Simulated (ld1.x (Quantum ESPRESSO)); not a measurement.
**I: generating and testing a TM potential**

Aim: build the potential from the settings below, then test how well it stands in for the atom: other configurations, scattering, ghost states and the plane-wave cutoff that it needs.

The numbers are computed with ld1.x (Quantum ESPRESSO) 7.5 (PBE, scalar-relativistic, spin-unpolarised reference atom).

15 further runs of the same task are left out: 10 that didn't finish, 5 set aside as unsound or not needed.

## Step 1: The design

The settings as typed:

```json
{
  "element": "iodine (I, Z = 53)",
  "type": "norm-conserving Troullier–Martins (Kleinman–Bylander form)",
  "frozen core": "[Kr] 4d10",
  "valence charge": "7",
  "reference configuration": "5s2 5p5",
  "partial waves": "5s (bound): rc 1.80 bohr; 5d channel at 0.25 Ry: rc 2.00 bohr; 5p (bound): rc 2.00 bohr",
  "local potential": "the p channel",
  "core correction": "Bessel-smoothed model core, default radius (core density twice the valence density)"
}
```

The outer shells as boxes (Hund's rule for the drawing; the calculation is spin-unpolarised):

```
[Kr] core
4d [↑↓][↑↓][↑↓][↑↓][↑↓]
5s [↑↓]
5p [↑↓][↑↓][↑ ]
```

## Step 2: Generating the potential

File I.in:

```
 &input
   title='I', zed=53., rel=1, dft='PBE', iswitch=3,
   config='[Kr] 4d10 5s2 5p5 5d-2',
   nld=3, rlderiv=2.20, eminld=-3.0, emaxld=5.0, deld=0.02
 /
 &inputp
   pseudotype=2, tm=.true., lloc=1,
   nlcc=.true., new_core_ps=.true.,
   file_pseudopw='I.UPF', file_wfcaegen='ae.wfc', file_wfcncgen='nc.wfc', file_beta='beta', file_chi='chi'
 /
3
5S  1  0   2.00   0.00  1.80  1.80  0.0
5D  3  2  -2.00   0.25  2.00  2.00  0.0
5P  2  1   5.00   0.00  2.00  2.00  0.0
 &test
   configts(1)='5s2 5p5'
 /
```

On the command line:

```console
$ ld1.x < I.in > I.out
```

What the program wrote to I.out (without the banner and most projector matrices):

```text
     Program LD1 v.7.5
     --------------------------- All-electron run ----------------------------

     I
     scalar relativistic calculation

     atomic number is 53.00
     dft =PBE   lsd =0 sic =0 latt =0  beta=0.20 tr2=1.0E-14
     Exchange-correlation= PBE
                           (   1   4   3   4   0   0   0)
     mesh =1247 r(mesh) =  99.95380 a.u. xmin = -7.00 dx = 0.01250
     1 Ry =  13.60569312 eV, c = 137.03599908

     n l     nl                  e(Ry)          e(Ha)          e(eV)
     1 0     1S 1( 2.00)     -2424.3583     -1212.1792    -32985.0753
     2 0     2S 1( 2.00)      -374.5694      -187.2847     -5096.2757
     2 1     2P 1( 6.00)      -336.1798      -168.0899     -4573.9590
     3 0     3S 1( 2.00)       -75.5998       -37.7999     -1028.5883
     3 1     3P 1( 6.00)       -63.1611       -31.5805      -859.3504
     4 0     4S 1( 2.00)       -13.2735        -6.6367      -180.5947
     4 1     4P 1( 6.00)        -9.3762        -4.6881      -127.5694
     3 2     3D 1(10.00)       -44.5378       -22.2689      -605.9680
     4 2     4D 1(10.00)        -3.6954        -1.8477       -50.2791
     5 0     5S 1( 2.00)        -1.2794        -0.6397       -17.4072
     5 1     5P 1( 5.00)        -0.5208        -0.2604        -7.0858

     final scf error:  6.9E-15 reached in  24 iterations

     Etot =  -14232.800439 Ry,   -7116.400219 Ha, -193647.115053 eV

     Ekin =   14939.887313 Ry,    7469.943657 Ha,  203267.522078 eV
     Encl =  -34438.631382 Ry,  -17219.315691 Ha, -468561.450163 eV
     Eh   =    5627.968328 Ry,    2813.984164 Ha,   76572.409982 eV
     Exc  =    -362.024698 Ry,    -181.012349 Ha,   -4925.596949 eV

     normalization and overlap integrals

     s(1S/1S) =  1.000000  <r> =   0.0272  <r2> =    0.0010  r(max) =   0.0175
     s(2S/2S) =  1.000000  <r> =   0.1172  <r2> =    0.0162  r(max) =   0.0995
     s(2P/2P) =  1.000000  <r> =   0.1025  <r2> =    0.0128  r(max) =   0.0794
     s(3S/3S) =  1.000000  <r> =   0.3141  <r2> =    0.1127  r(max) =   0.2843
     s(3P/3P) =  1.000000  <r> =   0.3121  <r2> =    0.1130  r(max) =   0.2807
     s(4S/4S) =  1.000000  <r> =   0.7400  <r2> =    0.6185  r(max) =   0.6820
     s(4P/4P) =  1.000000  <r> =   0.7920  <r2> =    0.7147  r(max) =   0.7169
     s(3D/3D) =  1.000000  <r> =   0.2886  <r2> =    0.0986  r(max) =   0.2327
     s(4D/4D) =  1.000000  <r> =   0.9213  <r2> =    0.9944  r(max) =   0.7825
     s(5S/5S) =  1.000000  <r> =   1.9657  <r2> =    4.3827  r(max) =   1.6984
     s(5P/5P) =  1.000000  <r> =   2.4752  <r2> =    7.0926  r(max) =   2.0233

     ------------------------ End of All-electron run ------------------------

     --------------------- Generating NC pseudopotential ---------------------

      Generating local pot.: lloc=1, matching radius rcloc =   2.0000

      Computing core charge for nlcc:

       r > 1.41 : true rho core
      Core charge pseudized with two Bessel functions
      Integrated core pseudo-charge :  17.11

      Wfc   5S  rcut= 1.786  Using Troullier-Martins method

      Wfc   5D  rcut= 2.023  Using Troullier-Martins method

     ------------------- End of pseudopotential generation -------------------

     [... the all-electron block is printed once more ...]


     Computing logarithmic derivative in   2.19455
     Computing logarithmic derivative in   2.19455
     Computing the partial wave expansion
     R is outside the sphere for l=    0 j= 0.00
       no projector for channel:   1
     R is outside the sphere for l=    2 j= 0.00

     ---------------------- Testing the pseudopotential ----------------------

     I
     scalar relativistic calculation

     atomic number is 53.00   valence charge is  7.00
     dft =PBE   lsd =0 sic =0 latt =0  beta=0.20 tr2=1.0E-14
     mesh =1247 r(mesh) =  99.95380 xmin = -7.00 dx = 0.01250

     n l     nl             e AE (Ry)        e PS (Ry)    De AE-PS (Ry)
     1 0     5S   1( 2.00)       -1.27940       -1.27941        0.00001
     2 1     5P   1( 5.00)       -0.52079       -0.52080        0.00000

     eps = 2.3E-15  iter = 11

     Etot =  -14232.800439 Ry,   -7116.400219 Ha, -193647.115053 eV
     Etotps =   -58.682474 Ry,     -29.341237 Ha,    -798.415733 eV

     Ekin =       6.281417 Ry,       3.140708 Ha,      85.463029 eV
     Encl =     -42.518391 Ry,     -21.259195 Ha,    -578.492179 eV
     Ehrt =      18.969496 Ry,       9.484748 Ha,     258.093135 eV
     Ecxc =     -41.061384 Ry,     -20.530692 Ha,    -558.668593 eV
     (Ecc =     -35.545723 Ry,     -17.772861 Ha,    -483.624195 eV)
     Epseu=      -0.353611 Ry,      -0.176806 Ha,      -4.811126 eV

     ---------------------- End of pseudopotential test ----------------------
```

It took 2.4 s on 1 thread of Intel Xeon Platinum 8488C, shared host. This counts the later configuration tests of the new file too.

Partial waves on a coarse radial grid (AE all-electron, PS pseudo):

| r (bohr) | 5s AE | 5s PS | 5p AE | 5p PS |
| --- | --- | --- | --- | --- |
| 0.100 | -0.1476 | 0.0171 | -0.0661 | 0.0024 |
| 0.200 | 0.2460 | 0.0356 | 0.2023 | 0.0097 |
| 0.300 | 0.1779 | 0.0569 | 0.1346 | 0.0219 |
| 0.400 | -0.1324 | 0.0824 | -0.0872 | 0.0395 |
| 0.500 | -0.3623 | 0.1142 | -0.2643 | 0.0627 |
| 0.600 | -0.4199 | 0.1540 | -0.3338 | 0.0920 |
| 0.700 | -0.3339 | 0.2038 | -0.3051 | 0.1277 |
| 0.800 | -0.1643 | 0.2649 | -0.2109 | 0.1702 |
| 0.900 | 0.0364 | 0.3376 | -0.0828 | 0.2195 |
| 1.000 | 0.2336 | 0.4202 | 0.0557 | 0.2751 |
| 1.100 | 0.4079 | 0.5087 | 0.1898 | 0.3357 |
| 1.200 | 0.5508 | 0.5970 | 0.3111 | 0.3996 |
| 1.300 | 0.6605 | 0.6776 | 0.4157 | 0.4639 |
| 1.400 | 0.7392 | 0.7438 | 0.5025 | 0.5255 |
| 1.500 | 0.7904 | 0.7911 | 0.5720 | 0.5813 |
| 1.600 | 0.8183 | 0.8183 | 0.6254 | 0.6284 |
| 1.700 | 0.8272 | 0.8272 | 0.6645 | 0.6652 |
| 1.800 | 0.8209 | 0.8209 | 0.6909 | 0.6910 |
| 1.900 | 0.8029 | 0.8029 | 0.7066 | 0.7066 |
| 2.000 | 0.7759 | 0.7759 | 0.7129 | 0.7129 |
| 2.100 | 0.7426 | 0.7426 | 0.7116 | 0.7116 |
| 2.200 | 0.7049 | 0.7049 | 0.7039 | 0.7039 |
| 2.300 | 0.6646 | 0.6646 | 0.6912 | 0.6912 |
| 2.400 | 0.6230 | 0.6230 | 0.6745 | 0.6745 |
| 2.500 | 0.5810 | 0.5810 | 0.6548 | 0.6548 |
| 2.600 | 0.5396 | 0.5396 | 0.6327 | 0.6327 |

## Step 3: Configuration tests

File I.test.in:

```
 &input
   title='I', zed=53., rel=1, dft='PBE', iswitch=2,
   config='[Kr] 4d10 5s2 5p5 5d-2'
 /
 &test
   file_pseudo='I.UPF', nconf=8,
   configts(1)='5s2 5p5',
   configts(2)='5s2 5p4',
   configts(3)='5s2 5p3',
   configts(4)='5s2 5p2',
   configts(5)='5s1 5p6',
   configts(6)='5s1 5p5',
   configts(7)='5s2 5p5.3',
   configts(8)='5s2 5p1'
 /
```

On the command line:

```console
$ ld1.x < I.test.in > I.test.out
```

I.test.out, the pseudopotential blocks:

```text
     ---------------------- Testing the pseudopotential ----------------------

     I
     scalar relativistic calculation

     atomic number is 53.00   valence charge is  7.00
     dft =PBE   lsd =0 sic =0 latt =0  beta=0.20 tr2=1.0E-14
     mesh =1247 r(mesh) =  99.95380 xmin = -7.00 dx = 0.01250

     n l     nl             e AE (Ry)        e PS (Ry)    De AE-PS (Ry)
     1 0     5S   1( 2.00)       -1.27940       -1.27941        0.00001
     2 1     5P   1( 5.00)       -0.52079       -0.52080        0.00000

     eps = 8.3E-15  iter = 11

     Etot =  -14232.800439 Ry,   -7116.400219 Ha, -193647.115053 eV
     Etotps =   -58.682474 Ry,     -29.341237 Ha,    -798.415733 eV

     Ekin =       6.281417 Ry,       3.140708 Ha,      85.463030 eV
     Encl =     -42.518391 Ry,     -21.259196 Ha,    -578.492182 eV
     Ehrt =      18.969496 Ry,       9.484748 Ha,     258.093138 eV
     Ecxc =     -41.061384 Ry,     -20.530692 Ha,    -558.668594 eV
     (Ecc =     -35.545723 Ry,     -17.772861 Ha,    -483.624195 eV)
     Epseu=      -0.353611 Ry,      -0.176806 Ha,      -4.811125 eV

     ---------------------- End of pseudopotential test ----------------------

     ---------------------- Testing the pseudopotential ----------------------

     I
     [...]
     n l     nl             e AE (Ry)        e PS (Ry)    De AE-PS (Ry)
     1 0     5S   1( 2.00)       -1.92933       -1.92935        0.00002
     2 1     5P   1( 4.00)       -1.12812       -1.12810       -0.00002

     eps = 2.5E-15  iter =  9

     Etot =  -14231.982320 Ry,   -7115.991160 Ha, -193635.983973 eV
     Etotps =   -57.864155 Ry,     -28.932078 Ha,    -787.281940 eV
     dEtot_ae =       0.818119 Ry
     dEtot_ps =       0.818319 Ry,   Delta E=      -0.000199 Ry

     [...]
     ---------------------- End of pseudopotential test ----------------------

     ---------------------- Testing the pseudopotential ----------------------

     I
     [...]
     n l     nl             e AE (Ry)        e PS (Ry)    De AE-PS (Ry)
     1 0     5S   1( 2.00)       -2.64620       -2.64704        0.00085
     2 1     5P   1( 3.00)       -1.79929       -1.79980        0.00051

     eps = 3.9E-16  iter =  8

     Etot =  -14230.523651 Ry,   -7115.261826 Ha, -193616.137782 eV
     Etotps =   -56.404919 Ry,     -28.202459 Ha,    -767.428013 eV
     dEtot_ae =       2.276787 Ry
     dEtot_ps =       2.277555 Ry,   Delta E=      -0.000768 Ry

     [...]
     ---------------------- End of pseudopotential test ----------------------

     ---------------------- Testing the pseudopotential ----------------------

     I
     [...]
     n l     nl             e AE (Ry)        e PS (Ry)    De AE-PS (Ry)
     1 0     5S   1( 2.00)       -3.41498       -3.41833        0.00335
     2 1     5P   1( 2.00)       -2.52054       -2.52286        0.00232

     eps = 3.0E-15  iter =  7

     Etot =  -14228.368071 Ry,   -7114.184035 Ha, -193586.809613 eV
     Etotps =   -54.247472 Ry,     -27.123736 Ha,    -738.074460 eV
     dEtot_ae =       4.432368 Ry
     dEtot_ps =       4.435002 Ry,   Delta E=      -0.002634 Ry

     [...]
     ---------------------- End of pseudopotential test ----------------------

     ---------------------- Testing the pseudopotential ----------------------

     I
     [...]
     n l     nl             e AE (Ry)        e PS (Ry)    De AE-PS (Ry)
     1 0     5S   1( 1.00)       -1.33222       -1.33348        0.00127
     2 1     5P   1( 6.00)       -0.55997       -0.55995       -0.00002

     eps = 7.0E-15  iter = 11

     Etot =  -14232.034993 Ry,   -7116.017496 Ha, -193636.700626 eV
     Etotps =   -57.916338 Ry,     -28.958169 Ha,    -787.991921 eV
     dEtot_ae =       0.765446 Ry
     dEtot_ps =       0.766136 Ry,   Delta E=      -0.000690 Ry

     [...]
     ---------------------- End of pseudopotential test ----------------------

     ---------------------- Testing the pseudopotential ----------------------

     I
     [...]
     n l     nl             e AE (Ry)        e PS (Ry)    De AE-PS (Ry)
     1 0     5S   1( 1.00)       -1.98438       -1.98602        0.00164
     2 1     5P   1( 5.00)       -1.17158       -1.17178        0.00020

     eps = 3.9E-15  iter =  7

     Etot =  -14231.175313 Ry,   -7115.587657 Ha, -193625.004094 eV
     Etotps =   -57.056380 Ry,     -28.528190 Ha,    -776.291592 eV
     dEtot_ae =       1.625126 Ry
     dEtot_ps =       1.626094 Ry,   Delta E=      -0.000969 Ry

     [...]
     ---------------------- End of pseudopotential test ----------------------

     ---------------------- Testing the pseudopotential ----------------------

     I
     [...]
     n l     nl             e AE (Ry)        e PS (Ry)    De AE-PS (Ry)
     1 0     5S   1( 2.00)       -1.10122       -1.10129        0.00007
     2 1     5P   1( 5.30)       -0.35438       -0.35442        0.00003

     eps = 3.2E-15  iter = 11

     Etot =  -14232.931472 Ry,   -7116.465736 Ha, -193648.897846 eV
     Etotps =   -58.813544 Ry,     -29.406772 Ha,    -800.199037 eV
     dEtot_ae =      -0.131033 Ry
     dEtot_ps =      -0.131070 Ry,   Delta E=       0.000038 Ry

     [...]
     ---------------------- End of pseudopotential test ----------------------

     ---------------------- Testing the pseudopotential ----------------------

     I
     [...]
     n l     nl             e AE (Ry)        e PS (Ry)    De AE-PS (Ry)
     1 0     5S   1( 2.00)       -4.22587       -4.23463        0.00876  !
     2 1     5P   1( 1.00)       -3.28265       -3.28919        0.00653  !

     eps = 1.9E-16  iter =  7

     Etot =  -14225.470376 Ry,   -7112.735188 Ha, -193547.384468 eV
     Etotps =   -51.344803 Ry,     -25.672402 Ha,    -698.581636 eV
     dEtot_ae =       7.330063 Ry
     dEtot_ps =       7.337671 Ry,   Delta E=      -0.007608 Ry

     [...]
     ---------------------- End of pseudopotential test ----------------------
```

The tests as a table, with energies relative to 5s2 5p5.

```csv
valence configuration,charge,ΔE all-electron (eV),error AE − PS (meV)
5s2 5p4,+1,11.131,-2.7
5s2 5p3,+2,30.977,-10
5s2 5p2,+3,60.305,-36
5s1 5p6,0,10.414,-9.4
5s1 5p5,+1,22.111,-13
5s2 5p5.3,-0.3,-1.783,+0.5
5s2 5p1,+4,99.731,-104
```

## Step 4: Logarithmic derivatives

Taken from the files of the generation run. The phase is arctan(r·u′/u) with u = r·R, unwrapped, with energies in Ry. A pole is an energy at which the radial function vanishes at the test radius. The pseudo phase is shifted by a multiple of π to meet the all-electron one at the reference energy. Levels narrower than the energy grid can be missing from the poles. The last column is the largest difference on the grid between −1 and +1 Ry.

| channel | radius (bohr) | reference (Ry) | poles AE | poles PS | window around the reference with phases within 0.05 rad (Ry) | largest difference near zero (rad) |
| --- | --- | --- | --- | --- | --- | --- |
| s | 2.19 | -1.28 | 0.79 | 0.65 | below 1.9 | 0.017 |
| p | 2.19 | -0.52 | 2.50 | 2.34 | below 4.5 | 0.006 |
| d | 2.19 | 0.25 | none | 4.79 | below 1.2 | 0.011 |

Phases (rad) along the scan:

| E (Ry) | s AE | s PS | p AE | p PS |
| --- | --- | --- | --- | --- |
| -3.00 | 1.077 | 1.072 | 1.217 | 1.214 |
| -2.52 | 0.897 | 0.890 | 1.158 | 1.155 |
| -2.04 | 0.468 | 0.460 | 1.067 | 1.063 |
| -1.56 | -0.433 | -0.435 | 0.904 | 0.900 |
| -1.08 | -1.069 | -1.069 | 0.564 | 0.561 |
| -0.60 | -1.324 | -1.327 | -0.144 | -0.144 |
| -0.12 | -1.448 | -1.455 | -0.848 | -0.850 |
| 0.36 | -1.523 | -1.534 | -1.187 | -1.191 |
| 0.84 | -1.576 | -1.593 | -1.350 | -1.356 |
| 1.32 | -1.617 | -1.644 | -1.445 | -1.452 |
| 1.80 | -1.652 | -1.696 | -1.507 | -1.517 |
| 2.28 | -1.685 | -1.761 | -1.553 | -1.566 |
| 2.76 | -1.719 | -1.869 | -1.590 | -1.606 |
| 3.24 | -1.757 | -2.141 | -1.622 | -1.643 |
| 3.72 | -1.801 | -3.404 | -1.652 | -1.681 |
| 4.20 | -1.859 | -4.351 | -1.682 | -1.722 |
| 4.68 | -1.941 | -4.562 | -1.714 | -1.772 |

## Step 5: Plane-wave convergence, by spherical Bessel functions

A separate test, outside the generator: the pseudo-atom's Hamiltonian at the reference potential is diagonalised in spherical Bessel functions j_l(qr) that vanish at 20 bohr, with q² up to the cutoff.

All-electron valence levels (Ry): 5s -1.2794, 5p -0.5208. The lowest levels of each channel (Ry) by cutoff; the last column sums, over occupied levels, occupation times the distance from the level at 400 Ry. A positive value at high cutoff is not a bound level.

| cutoff (Ry) | s #1 | d #1 | p #1 | f #1 | Σ f·Δε (mRy) |
| --- | --- | --- | --- | --- | --- |
| 8 | -1.2058 | -0.1551 | -0.4956 | 0.1154 | 273.4 |
| 12 | -1.2610 | -0.6003 | -0.5100 | 0.1154 | 90.9 |
| 21 | -1.2683 | -35.8930 | -0.5200 | 0.1154 | 26.0 |
| 30 | -1.2755 | -72.6992 | -0.5203 | 0.1154 | 10.2 |
| 35 | -1.2781 | -83.9455 | -0.5206 | 0.1154 | 3.4 |
| 45 | -1.2790 | -88.7510 | -0.5208 | 0.1154 | 1.0 |
| 55 | -1.2791 | -89.0254 | -0.5208 | 0.1154 | 0.7 |
| 400 | -1.2794 | -89.5110 | -0.5208 | 0.1154 | 0.0 |

The sum stays within 10 mRy from 35 Ry and within 1 mRy from 45 Ry. The sum leaves out empty levels, which can need more. Ghost test: ghost state, bound below the all-electron valence or empty levels of the same l: d at -1217.9 eV.

## Step 6: Results

| quantity | value |
| --- | --- |
| cutoffs for 10 and 1 mRy, occupied levels | 35 Ry and 45 Ry |
| bound ghosts | d at -1217.86 eV |
| largest test error (AE − PS) | -104 meV, for 5s2 5p1 |
| largest phase difference near zero energy, channels read | 0.017 rad |

**Reading.** It has a bound ghost (d), a state that the atom doesn't have, and that rules the file out. The worst unpolarised test, 5s2 5p1, is off by 104 meV on 99.7 eV; by total energies transferability rates as fair for so large an energy. That test lies far up in energy; among those under 40 eV, nearer to bonding, the largest error is 13 meV. The potential is soft on the atom at that tolerance: the looser tolerance needs 35 Ry. The slowest occupied level is 5s: taken alone it needs 40 Ry to come within 1 mRy, against 21 Ry for 5p. Near zero energy the phases of the channels with partial waves agree within 0.017 rad. These are tests on the free atom; a crystal test is still owed.
